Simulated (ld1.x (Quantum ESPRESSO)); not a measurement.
# How the rcutus of the p waves shapes a PAW potential for Ag, part 2 of 3

One potential is built and tested. Then the rcutus of the p waves is changed, to learn what it costs or gains.

ld1.x (Quantum ESPRESSO) 7.5; first potential LDA (PZ), scalar-relativistic. Earlier steps stand in the parts before.

## (3) Transferability test

The input, Ag.test.in:

```
 &input
   title='Ag', zed=47., rel=1, dft='PZ', iswitch=2,
   config='[Kr] 4d9 5s2 5p0'
 /
 &test
   file_pseudo='Ag.UPF', nconf=10,
   configts(1)='4p6 4d9 5s2 5p0',
   configts(2)='4p6 4d10 5s1 5p0',
   configts(3)='4p6 4d10 5s0 5p0',
   configts(4)='4p6 4d9 5s0 5p0',
   configts(5)='4p6 4d9 5s1 5p0',
   configts(6)='4p5 4d10 5s1 5p0',
   configts(7)='4p6 4d9 5s1 5p1',
   configts(8)='4p6 4d8 5s0 5p0',
   configts(9)='4p6 4d9 5s2 5p0', lsdts(9)=1,
   configts(10)='4p6 4d10 5s1 5p0', lsdts(10)=1
 /
```

On the command line:

```
ld1.x < Ag.test.in > Ag.test.out
```

Ag.test.out, the pseudopotential blocks:

```text
     ---------------------- Testing the pseudopotential ----------------------

     Ag
     scalar relativistic calculation

     atomic number is 47.00   valence charge is 17.00
     dft =SLA  PZ   NOGX NOGC   lsd =0 sic =0 latt =0  beta=0.20 tr2=1.0E-14
     mesh =1237 r(mesh) =  99.46963 xmin = -7.00 dx = 0.01250

     n l     nl             e AE (Ry)        e PS (Ry)    De AE-PS (Ry)
     2 1     4P   1( 6.00)       -4.59955       -4.59955       -0.00000
     3 2     4D   1( 9.00)       -0.79894       -0.79895        0.00000
     1 0     5S   1( 2.00)       -0.42930       -0.42930        0.00000
     3 1     5P   1( 0.00)       -0.10106       -0.10106       -0.00000

     eps = 7.6E-15  iter =  5

     Etot =  -10621.973687 Ry,   -5310.986843 Ha, -144519.314345 eV
     Etotps =  -480.299394 Ry,    -240.149697 Ha,   -6534.806166 eV

     Ekin =     326.575578 Ry,     163.287789 Ha,    4443.287095 eV
     Encl =    -713.563272 Ry,    -356.781636 Ha,   -9708.522899 eV
     Ehrt =     194.492608 Ry,      97.246304 Ha,    2646.206737 eV
     Ecxc =    -287.804308 Ry,    -143.902154 Ha,   -3915.777099 eV
     (Ecc =      -0.567411 Ry,      -0.283706 Ha,      -7.720020 eV)

     ---------------------- End of pseudopotential test ----------------------

     ---------------------- Testing the pseudopotential ----------------------

     Ag
     scalar relativistic calculation

     atomic number is 47.00   valence charge is 17.00
     dft =SLA  PZ   NOGX NOGC   lsd =0 sic =0 latt =0  beta=0.20 tr2=1.0E-14
     mesh =1237 r(mesh) =  99.46963 xmin = -7.00 dx = 0.01250

     n l     nl             e AE (Ry)        e PS (Ry)    De AE-PS (Ry)
     2 1     4P   1( 6.00)       -4.31196       -4.31412        0.00216
     3 2     4D   1(10.00)       -0.56314       -0.56374        0.00061
     1 0     5S   1( 1.00)       -0.34689       -0.34576       -0.00113
     3 1     5P   1( 0.00)       -0.06218       -0.06226        0.00008

     eps = 1.1E-16  iter = 12

     Etot =  -10622.264787 Ry,   -5311.132394 Ha, -144523.274964 eV
     Etotps =  -480.592028 Ry,    -240.296014 Ha,   -6538.787651 eV
     dEtot_ae =      -0.291100 Ry
     dEtot_ps =      -0.292634 Ry,   Delta E=       0.001534 Ry

     Ekin =     326.398914 Ry,     163.199457 Ha,    4440.883460 eV
     Encl =    -717.446338 Ry,    -358.723169 Ha,   -9761.354703 eV
     Ehrt =     198.692626 Ry,      99.346313 Ha,    2703.350896 eV
     Ecxc =    -288.237230 Ry,    -144.118615 Ha,   -3921.667304 eV
     (Ecc =      -0.567411 Ry,      -0.283706 Ha,      -7.720020 eV)

     ---------------------- End of pseudopotential test ----------------------

     ---------------------- Testing the pseudopotential ----------------------

     Ag
     scalar relativistic calculation

     atomic number is 47.00   valence charge is 17.00
     dft =SLA  PZ   NOGX NOGC   lsd =0 sic =0 latt =0  beta=0.20 tr2=1.0E-14
     mesh =1237 r(mesh) =  99.46963 xmin = -7.00 dx = 0.01250

     n l     nl             e AE (Ry)        e PS (Ry)    De AE-PS (Ry)
     2 1     4P   1( 6.00)       -4.92331       -4.92478        0.00147
     3 2     4D   1(10.00)       -1.17004       -1.17030        0.00026
     1 0     5S   1( 0.00)       -0.85449       -0.85284       -0.00165
     3 1     5P   1( 0.00)       -0.47182       -0.47169       -0.00013

     eps = 5.0E-16  iter = 15

     Etot =  -10621.669280 Ry,   -5310.834640 Ha, -144515.172680 eV
     Etotps =  -479.997911 Ry,    -239.998955 Ha,   -6530.704272 eV
     dEtot_ae =       0.304407 Ry
     dEtot_ps =       0.301484 Ry,   Delta E=       0.002923 Ry

     Ekin =     325.604987 Ry,     162.802494 Ha,    4430.081536 eV
     Encl =    -706.342785 Ry,    -353.171393 Ha,   -9610.283176 eV
     Ehrt =     188.604979 Ry,      94.302490 Ha,    2566.101466 eV
     Ecxc =    -287.865092 Ry,    -143.932546 Ha,   -3916.604098 eV
     (Ecc =      -0.567411 Ry,      -0.283706 Ha,      -7.720020 eV)

     ---------------------- End of pseudopotential test ----------------------

     ---------------------- Testing the pseudopotential ----------------------

     Ag
     scalar relativistic calculation

     atomic number is 47.00   valence charge is 17.00
     dft =SLA  PZ   NOGX NOGC   lsd =0 sic =0 latt =0  beta=0.20 tr2=1.0E-14
     mesh =1237 r(mesh) =  99.46963 xmin = -7.00 dx = 0.01250

     n l     nl             e AE (Ry)        e PS (Ry)    De AE-PS (Ry)
     2 1     4P   1( 6.00)       -5.96095       -5.96442        0.00347
     3 2     4D   1( 9.00)       -2.14230       -2.14381        0.00151
     1 0     5S   1( 0.00)       -1.55325       -1.55161       -0.00164
     3 1     5P   1( 0.00)       -1.06460       -1.06445       -0.00014

     eps = 6.2E-15  iter = 10

     Etot =  -10620.024170 Ry,   -5310.012085 Ha, -144492.789810 eV
     Etotps =  -478.351857 Ry,    -239.175928 Ha,   -6508.308570 eV
     dEtot_ae =       1.949517 Ry
     dEtot_ps =       1.947537 Ry,   Delta E=       0.001980 Ry

     Ekin =     323.712529 Ry,     161.856265 Ha,    4404.333331 eV
     Encl =    -688.042209 Ry,    -344.021104 Ha,   -9361.291150 eV
     Ehrt =     172.840897 Ry,      86.420449 Ha,    2351.620204 eV
     Ecxc =    -286.863074 Ry,    -143.431537 Ha,   -3902.970955 eV
     (Ecc =      -0.567411 Ry,      -0.283706 Ha,      -7.720020 eV)

     ---------------------- End of pseudopotential test ----------------------

     ---------------------- Testing the pseudopotential ----------------------

     Ag
     scalar relativistic calculation

     atomic number is 47.00   valence charge is 17.00
     dft =SLA  PZ   NOGX NOGC   lsd =0 sic =0 latt =0  beta=0.20 tr2=1.0E-14
     mesh =1237 r(mesh) =  99.46963 xmin = -7.00 dx = 0.01250

     n l     nl             e AE (Ry)        e PS (Ry)    De AE-PS (Ry)
     2 1     4P   1( 6.00)       -5.23812       -5.24128        0.00316
     3 2     4D   1( 9.00)       -1.43114       -1.43244        0.00130
     1 0     5S   1( 1.00)       -0.96659       -0.96532       -0.00127
     3 1     5P   1( 0.00)       -0.55415       -0.55402       -0.00014

     eps = 3.7E-16  iter = 17

     Etot =  -10621.281484 Ry,   -5310.640742 Ha, -144509.896446 eV
     Etotps =  -479.607719 Ry,    -239.803860 Ha,   -6525.395445 eV
     dEtot_ae =       0.692203 Ry
     dEtot_ps =       0.691675 Ry,   Delta E=       0.000528 Ry

     Ekin =     325.445711 Ry,     162.722855 Ha,    4427.914467 eV
     Encl =    -701.711783 Ry,    -350.855891 Ha,   -9547.275176 eV
     Ehrt =     184.011140 Ry,      92.005570 Ha,    2503.599103 eV
     Ecxc =    -287.352787 Ry,    -143.676394 Ha,   -3909.633840 eV
     (Ecc =      -0.567411 Ry,      -0.283706 Ha,      -7.720020 eV)

     ---------------------- End of pseudopotential test ----------------------

     ---------------------- Testing the pseudopotential ----------------------

     Ag
     scalar relativistic calculation

     atomic number is 47.00   valence charge is 17.00
     dft =SLA  PZ   NOGX NOGC   lsd =0 sic =0 latt =0  beta=0.20 tr2=1.0E-14
     mesh =1237 r(mesh) =  99.46963 xmin = -7.00 dx = 0.01250

     n l     nl             e AE (Ry)        e PS (Ry)    De AE-PS (Ry)
     2 1     4P   1( 5.00)       -5.33194       -5.32912       -0.00282
     3 2     4D   1(10.00)       -1.49389       -1.49218       -0.00172
     1 0     5S   1( 1.00)       -0.97509       -0.97753        0.00243
     3 1     5P   1( 0.00)       -0.55751       -0.55759        0.00008

     eps = 7.8E-15  iter = 20

     Etot =  -10617.461599 Ry,   -5308.730800 Ha, -144457.924265 eV
     Etotps =  -475.784193 Ry,    -237.892096 Ha,   -6473.373718 eV
     dEtot_ae =       4.512088 Ry
     dEtot_ps =       4.515202 Ry,   Delta E=      -0.003114 Ry

     Ekin =     320.326839 Ry,     160.163419 Ha,    4358.268667 eV
     Encl =    -691.974401 Ry,    -345.987201 Ha,   -9414.791351 eV
     Ehrt =     182.928714 Ry,      91.464357 Ha,    2488.871950 eV
     Ecxc =    -287.065345 Ry,    -143.532672 Ha,   -3905.722985 eV
     (Ecc =      -0.567411 Ry,      -0.283706 Ha,      -7.720020 eV)

     ---------------------- End of pseudopotential test ----------------------

     ---------------------- Testing the pseudopotential ----------------------

     Ag
     scalar relativistic calculation

     atomic number is 47.00   valence charge is 17.00
     dft =SLA  PZ   NOGX NOGC   lsd =0 sic =0 latt =0  beta=0.20 tr2=1.0E-14
     mesh =1237 r(mesh) =  99.46963 xmin = -7.00 dx = 0.01250

     n l     nl             e AE (Ry)        e PS (Ry)    De AE-PS (Ry)
     2 1     4P   1( 6.00)       -4.73476       -4.73778        0.00302
     3 2     4D   1( 9.00)       -0.92965       -0.93098        0.00133
     1 0     5S   1( 1.00)       -0.51695       -0.51589       -0.00106
     3 1     5P   1( 1.00)       -0.16639       -0.16640        0.00001

     eps = 6.8E-15  iter = 15

     Etot =  -10621.634787 Ry,   -5310.817393 Ha, -144514.703372 eV
     Etotps =  -479.961069 Ry,    -239.980535 Ha,   -6530.203022 eV
     dEtot_ae =       0.338900 Ry
     dEtot_ps =       0.338325 Ry,   Delta E=       0.000575 Ry

     Ekin =     325.724742 Ry,     162.862371 Ha,    4431.710877 eV
     Encl =    -710.310691 Ry,    -355.155346 Ha,   -9664.269289 eV
     Ehrt =     192.271333 Ry,      96.135666 Ha,    2615.984750 eV
     Ecxc =    -287.646452 Ry,    -143.823226 Ha,   -3913.629360 eV
     (Ecc =      -0.567411 Ry,      -0.283706 Ha,      -7.720020 eV)

     ---------------------- End of pseudopotential test ----------------------

     ---------------------- Testing the pseudopotential ----------------------

     Ag
     scalar relativistic calculation

     atomic number is 47.00   valence charge is 17.00
     dft =SLA  PZ   NOGX NOGC   lsd =0 sic =0 latt =0  beta=0.20 tr2=1.0E-14
     mesh =1237 r(mesh) =  99.46963 xmin = -7.00 dx = 0.01250

     n l     nl             e AE (Ry)        e PS (Ry)    De AE-PS (Ry)
     2 1     4P   1( 6.00)       -7.12369       -7.13097        0.00728  !
     3 2     4D   1( 8.00)       -3.23155       -3.23566        0.00411
     1 0     5S   1( 0.00)       -2.33385       -2.33279       -0.00107
     3 1     5P   1( 0.00)       -1.75179       -1.75237        0.00058

     eps = 3.4E-16  iter = 10

     Etot =  -10617.346336 Ry,   -5308.673168 Ha, -144456.356023 eV
     Etotps =  -475.671033 Ry,    -237.835516 Ha,   -6471.834098 eV
     dEtot_ae =       4.627351 Ry
     dEtot_ps =       4.628362 Ry,   Delta E=      -0.001010 Ry

     Ekin =     320.329614 Ry,     160.164807 Ha,    4358.306431 eV
     Encl =    -666.578840 Ry,    -333.289420 Ha,   -9069.267144 eV
     Ehrt =     156.239170 Ry,      78.119585 Ha,    2125.742197 eV
     Ecxc =    -285.660976 Ry,    -142.830488 Ha,   -3886.615582 eV
     (Ecc =      -0.567411 Ry,      -0.283706 Ha,      -7.720020 eV)

     ---------------------- End of pseudopotential test ----------------------

     ---------------------- Testing the pseudopotential ----------------------

     Ag
     scalar relativistic calculation

     atomic number is 47.00   valence charge is 17.00
     dft =SLA  PZ   NOGX NOGC   lsd =1 sic =0 latt =0  beta=0.20 tr2=1.0E-14
     mesh =1237 r(mesh) =  99.46963 xmin = -7.00 dx = 0.01250

     n l     nl             e AE (Ry)        e PS (Ry)    De AE-PS (Ry)
     2 1     4P   1( 3.00)       -4.62358       -4.62357       -0.00001
     3 2     4D   1( 5.00)       -0.82065       -0.82065       -0.00000
     1 0     5S   1( 1.00)       -0.43570       -0.43562       -0.00008
     3 1     5P   1( 0.00)       -0.10330       -0.10331        0.00001
     2 1     4P   2( 3.00)       -4.57343       -4.57350        0.00007
     3 2     4D   2( 4.00)       -0.77555       -0.77560        0.00004
     1 0     5S   2( 1.00)       -0.42263       -0.42269        0.00006
     3 1     5P   2( 0.00)       -0.09884       -0.09883       -0.00001

     eps = 4.7E-16  iter = 15

     Etot =  -10621.984957 Ry,   -5310.992479 Ha, -144519.467685 eV
     Etotps =  -480.310654 Ry,    -240.155327 Ha,   -6534.959362 eV
     dEtot_ae =      -0.011270 Ry
     dEtot_ps =      -0.011260 Ry,   Delta E=      -0.000011 Ry

     Ekin =     326.586017 Ry,     163.293008 Ha,    4443.429123 eV
     Encl =    -713.580351 Ry,    -356.790176 Ha,   -9708.755277 eV
     Ehrt =     194.500904 Ry,      97.250452 Ha,    2646.319615 eV
     Ecxc =    -287.817224 Ry,    -143.908612 Ha,   -3915.952823 eV
     (Ecc =      -0.567411 Ry,      -0.283706 Ha,      -7.720020 eV)

     ---------------------- End of pseudopotential test ----------------------

     ---------------------- Testing the pseudopotential ----------------------

     Ag
     scalar relativistic calculation

     atomic number is 47.00   valence charge is 17.00
     dft =SLA  PZ   NOGX NOGC   lsd =1 sic =0 latt =0  beta=0.20 tr2=1.0E-14
     mesh =1237 r(mesh) =  99.46963 xmin = -7.00 dx = 0.01250

     n l     nl             e AE (Ry)        e PS (Ry)    De AE-PS (Ry)
     2 1     4P   1( 3.00)       -4.30992       -4.31173        0.00181
     3 2     4D   1( 5.00)       -0.56657       -0.56687        0.00030
     1 0     5S   1( 1.00)       -0.36526       -0.36443       -0.00083
     3 1     5P   1( 0.00)       -0.07487       -0.07487       -0.00001
     2 1     4P   2( 3.00)       -4.30803       -4.31020        0.00217
     3 2     4D   2( 5.00)       -0.55376       -0.55426        0.00049
     1 0     5S   2( 0.00)       -0.32040       -0.31859       -0.00182
     3 1     5P   2( 0.00)       -0.04264       -0.04258       -0.00005

     eps = 8.2E-15  iter = 12

     Etot =  -10622.275730 Ry,   -5311.137865 Ha, -144523.423845 eV
     Etotps =  -480.603221 Ry,    -240.301610 Ha,   -6538.939936 eV
     dEtot_ae =      -0.302043 Ry
     dEtot_ps =      -0.303826 Ry,   Delta E=       0.001784 Ry

     Ekin =     326.408121 Ry,     163.204061 Ha,    4441.008730 eV
     Encl =    -717.500645 Ry,    -358.750323 Ha,   -9762.093597 eV
     Ehrt =     198.742551 Ry,      99.371276 Ha,    2704.030166 eV
     Ecxc =    -288.253248 Ry,    -144.126624 Ha,   -3921.885235 eV
     (Ecc =      -0.567411 Ry,      -0.283706 Ha,      -7.720020 eV)

     ---------------------- End of pseudopotential test ----------------------
```

Excitation and ionisation energies from 4p6 4d9 5s2 5p0, with the error of the potential. Spin-polarised rows fill open shells by Hund's rule and count from the unpolarised reference.

```csv
valence configuration,charge,ΔE all-electron (eV),error AE − PS (meV)
4p6 4d10 5s1 5p0,0,-3.961,+21
4p6 4d10 5s0 5p0,+1,4.142,+40
4p6 4d9 5s0 5p0,+2,26.525,+27
4p6 4d9 5s1 5p0,+1,9.418,+7.2
4p5 4d10 5s1 5p0,+1,61.390,-42
4p6 4d9 5s1 5p1,0,4.611,+7.8
4p6 4d8 5s0 5p0,+3,62.958,-14
4p6 4d9 5s2 5p0 (spin-polarised),0,-0.153,-0.1
4p6 4d10 5s1 5p0 (spin-polarised),0,-4.110,+24
```

## (4) Scattering by logarithmic derivatives

Taken from the files of the generation run. The phase is arctan(r·u′/u) with u = r·R, unwrapped, with energies in Ry. A pole is an energy at which the radial function vanishes at the test radius. The pseudo phase is shifted by a multiple of π to meet the all-electron one at the reference energy. Levels narrower than the energy grid can be missing from the poles. The last column is the largest difference on the grid between −1 and +1 Ry.

```tsv
channel	radius (bohr)	reference (Ry)	poles AE	poles PS	window around the reference with phases within 0.05 rad (Ry)	largest difference near zero (rad)
s	2.73	-0.43	1.23	1.23	the whole range	0.000
p	2.73	-0.10	-4.58, 2.39	-4.58, 2.36	below 4.7	0.001
d	2.73	-0.80	-0.65, 4.54	-0.65, 4.54	the whole range	0.000
```

Phases (rad) along the scan:

```csv
E (Ry),p AE,p PS,s AE,s PS
-7.00,1.426,1.426,1.426,1.423
-6.48,1.419,1.419,1.417,1.416
-5.96,1.412,1.412,1.409,1.408
-5.44,1.402,1.402,1.400,1.399
-4.92,1.383,1.383,1.389,1.388
-4.40,-1.734,-1.734,1.375,1.375
-3.88,-1.763,-1.763,1.358,1.358
-3.36,-1.782,-1.782,1.336,1.336
-2.84,-1.805,-1.805,1.305,1.305
-2.32,-1.835,-1.836,1.259,1.259
-1.80,-1.880,-1.880,1.180,1.180
-1.28,-1.951,-1.951,1.010,1.010
-0.76,-2.088,-2.088,0.452,0.451
-0.24,-2.446,-2.446,-0.864,-0.864
0.28,-3.511,-3.512,-1.339,-1.339
0.80,-4.284,-4.285,-1.498,-1.498
1.32,-4.529,-4.530,-1.583,-1.582
1.84,-4.641,-4.643,-1.643,-1.643
2.36,-4.710,-4.712,-1.699,-1.698
2.88,-4.762,-4.766,-1.763,-1.761
3.40,-4.810,-4.817,-1.854,-1.851
3.92,-4.862,-4.877,-2.024,-2.020
4.44,-4.933,-4.964,-2.487,-2.490
4.96,-5.050,-5.139,-3.641,-3.676
```

## (5) Cutoff and ghost test in a Bessel basis

A separate test, outside the generator: the pseudo-atom's Hamiltonian at the reference potential is diagonalised in spherical Bessel functions j_l(qr) that vanish at 20 bohr, with q² up to the cutoff.

All-electron valence levels (Ry): 5s -0.4293, 4p -4.5995, 5p -0.1011, 4d -0.7989. The lowest levels of each channel (Ry) by cutoff; the last column sums, over occupied levels, occupation times the distance from the level at 400 Ry. A positive value at high cutoff is not a bound level.

```csv
cutoff (Ry),s #1,p #1,p #2,d #1,f #1,Σ f·Δε (mRy)
8,-0.4292,-3.8304,-0.0403,0.0515,0.1136,12269.6
12,-0.4293,-4.3529,-0.0569,-0.0242,0.1136,8453.1
21,-0.4293,-4.5802,-0.0716,-0.5047,0.1136,2764.6
30,-0.4293,-4.5985,-0.0836,-0.7416,0.1136,522.6
45,-0.4293,-4.5993,-0.1003,-0.7981,0.1136,10.0
50,-0.4293,-4.5994,-0.1007,-0.7982,0.1136,8.0
55,-0.4293,-4.5995,-0.1007,-0.7983,0.1136,6.8
80,-0.4293,-4.5995,-0.1010,-0.7989,0.1136,0.9
100,-0.4293,-4.5995,-0.1010,-0.7989,0.1136,0.6
400,-0.4293,-4.5996,-0.1011,-0.7990,0.1136,0.0
```

The sum stays within 10 mRy from 50 Ry and within 1 mRy from 80 Ry. The sum leaves out empty levels, which can need more. Ghost test: no level below the all-electron spectrum of its channel (s, p, d, f tested).

[end of part 2 of 3]

Cost: 3 timed runs behind this took 1.2 to 2.5 s of wall time each, on one thread (processor not recorded).
